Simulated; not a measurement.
# SiNH4F (SMILES N[SiH2]F) at wB97M-V/aug-cc-pVDZ

What is the electronic atomisation energy of SiNH4F at wB97M-V/aug-cc-pVDZ? 

Program for the calculation: unnamed code.

67 further runs of the same task are left out: 67 set aside as unsound or not needed.

**1. The molecule**

SiNH4F: 7 atoms, total charge 0, spin state singlet. As SMILES, `N[SiH2]F`. Geometry: relaxed at PBE0-D4/def2-TZVP. This is one conformer, not always the lowest.

Bond lengths: N1–Si2 1.696 Å, Si2–F3 1.605 Å, N1–H4 1.006 Å, N1–H5 1.006 Å, Si2–H6 1.479 Å, Si2–H7 1.479 Å. Angles: N1–Si2–F3 114.6°, N1–Si2–H6 108.3°, N1–Si2–H7 108.3°, F3–Si2–H6 105.8°, F3–Si2–H7 105.8°, Si2–N1–H4 122.0°, Si2–N1–H5 122.0°, H6–Si2–H7 114.0°, H4–N1–H5 111.8°.

**2. The energy at wB97M-V/aug-cc-pVDZ**

in.yaml reads:

```yaml
crystal:
  periodic: [false, false, false]
  atoms:
    - symbol: N
      position_ang: [-0.761500, 0.339000, -0.625200]
    - symbol: Si
      position_ang: [0.531100, -0.115700, 0.373400]
    - symbol: F
      position_ang: [0.515100, -1.653900, 0.829800]
    - symbol: H
      position_ang: [-0.786600, 0.105100, -1.603600]
    - symbol: H
      position_ang: [-1.682200, 0.513500, -0.258400]
    - symbol: H
      position_ang: [0.455900, 0.676200, 1.620700]
    - symbol: H
      position_ang: [1.789400, 0.068000, -0.382300]
basis:
  gaussian: {orbitals: aug-cc-pVDZ}
total_charge: 0
hamiltonian: {xc: {name: wB97M-V}}
accuracy: high
output: {orbitals: {seedname: orbitals}}
```

Command:

```console
$ dft run in.yaml --threads 1 --pin off --max-ram 3480MiB --events-out events.jsonl --progress --plain --runs-dir runs
```

What it wrote:

```text
Warning: RAYON_NUM_THREADS=1 ignored (pool sized by the plan → 1); use --threads N
Functional definition: wB97M-V
  name "wB97M-V"
  parameter omega = 0.3/bohr
  parameter cx = 0.15
  parameter cx01 = 1.007
  parameter cx10 = 0.259
  parameter css00 = 0.443
  parameter css04 = -1.437
  parameter css10 = -4.535
  parameter css20 = -3.390
  parameter css43 = 4.278
  parameter cos00 = 1.000
  parameter cos10 = 1.358
  parameter cos20 = 2.924
  parameter cos21 = -8.812
  parameter cos60 = -1.390
  parameter cos61 = 9.142
  parameter b = 6.0
  parameter c = 0.01
  gx(w, u) = 1 - cx + cx01*u + cx10*w
  gss(w, u) = css00 + css04*u^4 + css10*w + css20*w^2 + css43*w^4*u^3
  gos(w, u) = cos00 + cos10*w + (cos20 + cos21*u)*w^2 + (cos60 + cos61*u)*w^6
  exchange = spin_sum(e_x_unif_sr(omega)*gx(b97_w, b97_u_x)) + cx*exact_x_sr(omega) + exact_x_lr(omega)
  correlation = spin_sum(e_c_pw_mod_same_spin*gss(b97_w, b97_u_same))
      + integral(e_c_pw_mod_opposite_spin*gos(b97_w_opposite, b97_u_opposite)) + vv10(b, c)
2219 factors; integrals over basis functions are off by at most 3.5e-9 eV
472 factors; integrals over basis functions are off by at most 2.3e-9 eV
mean field evaluation 1: about -12145.0793 eV, gradient 5.4e1 eV
mean field evaluation 2: about -12145.0353 eV, gradient 5.4e1 eV
mean field evaluation 4: about -12150.4046 eV, gradient 1.1e0 eV
mean field evaluation 8: about -12150.4518 eV, gradient 3.0e-2 eV
mean field evaluation 16: about -12150.4518 eV, gradient 1.5e-5 eV
mean field -12150.45179971 eV, -446.5208677673 hartree, gradient 5.2e-8 eV, S^2 0.000000; 0 other end points of the search recorded, 0 dependent functions left out
reference -12150.45181133 eV, -446.5208681942 hartree; 17, 17 occupied and 92, 92 virtual orbitals, 2219 factors
Total energy: -12150.45181133 eV, -446.5208681942 hartree
```

It took 29 s on 1 thread of Intel Xeon 6975P-C (Granite Rapids), shared host; peak memory 0.66 GiB.

**3. The F atom, same level**

run.yaml reads:

```yaml
crystal:
  periodic: [false, false, false]
  atoms:
    - {symbol: F, position_ang: [0.000000, 0.000000, 0.000000]}
basis:
  gaussian:
    orbitals: aug-cc-pVDZ
magnetization:
  spin_polarized: true
  initial_magnetization: 1
hamiltonian:
  xc: {name: wB97M-V}
accuracy: high
```

Run the same way, it converges to -99.71550 Eh (log not shown).

**4. The H atom**

molecule.yaml reads:

```yaml
basis:
  gaussian:
    orbitals: aug-cc-pVDZ
crystal:
  periodic: [false, false, false]
  atoms:
    - symbol: H
      position_ang: [0.000000, 0.000000, 0.000000]
accuracy: high
hamiltonian:
  xc: {name: wB97M-V}
magnetization:
  spin_polarized: true
  initial_magnetization: 1
```

Run the same way, it converges to -0.49284 Eh (log not shown).

**5. The N atom at the same level**

in.yaml reads:

```yaml
crystal:
  periodic: [false, false, false]
  atoms:
    - {symbol: "N", position_ang: [0.000000, 0.000000, 0.000000]}
basis:
  gaussian: {orbitals: aug-cc-pVDZ}
magnetization: {spin_polarized: true, initial_magnetization: 3}
hamiltonian: {xc: {name: wB97M-V}}
accuracy: high
```

Run the same way, it converges to -54.58267 Eh (log not shown).

**6. The Si atom**

in.yaml reads:

```yaml
basis:
  gaussian: {orbitals: aug-cc-pVDZ}
crystal:
  periodic: [false, false, false]
  atoms:
    - {symbol: Si, position_ang: [0.000000, 0.000000, 0.000000]}
magnetization: {spin_polarized: true, initial_magnetization: 2}
hamiltonian: {xc: {name: wB97M-V}}
accuracy: high
```

Run the same way, it converges to -289.35216 Eh (log not shown).

**7. Outcome**

Level: wB97M-V/aug-cc-pVDZ.

| quantity | value |
| --- | --- |
| molecule: total energy | -446.52087 Eh |
| molecule: HOMO energy | -10.61 eV |
| molecule: LUMO energy | 0.32 eV |
| molecule: HOMO–LUMO gap | 10.93 eV |
| F atom: total energy | -99.71550 Eh |
| F atom: ⟨S²⟩ | 0.752 |
| H atom: total energy | -0.49284 Eh |
| H atom: ⟨S²⟩ | 0.750 |
| N atom: total energy | -54.58267 Eh |
| N atom: ⟨S²⟩ | 3.753 |
| Si atom: total energy | -289.35216 Eh |
| Si atom: ⟨S²⟩ | 2.001 |
| electronic atomisation energy | 24.468 eV |

What this shows: Taking the molecule apart into free atoms costs 24.47 eV (564 kcal/mol), before zero-point energy and without spin-orbit coupling.
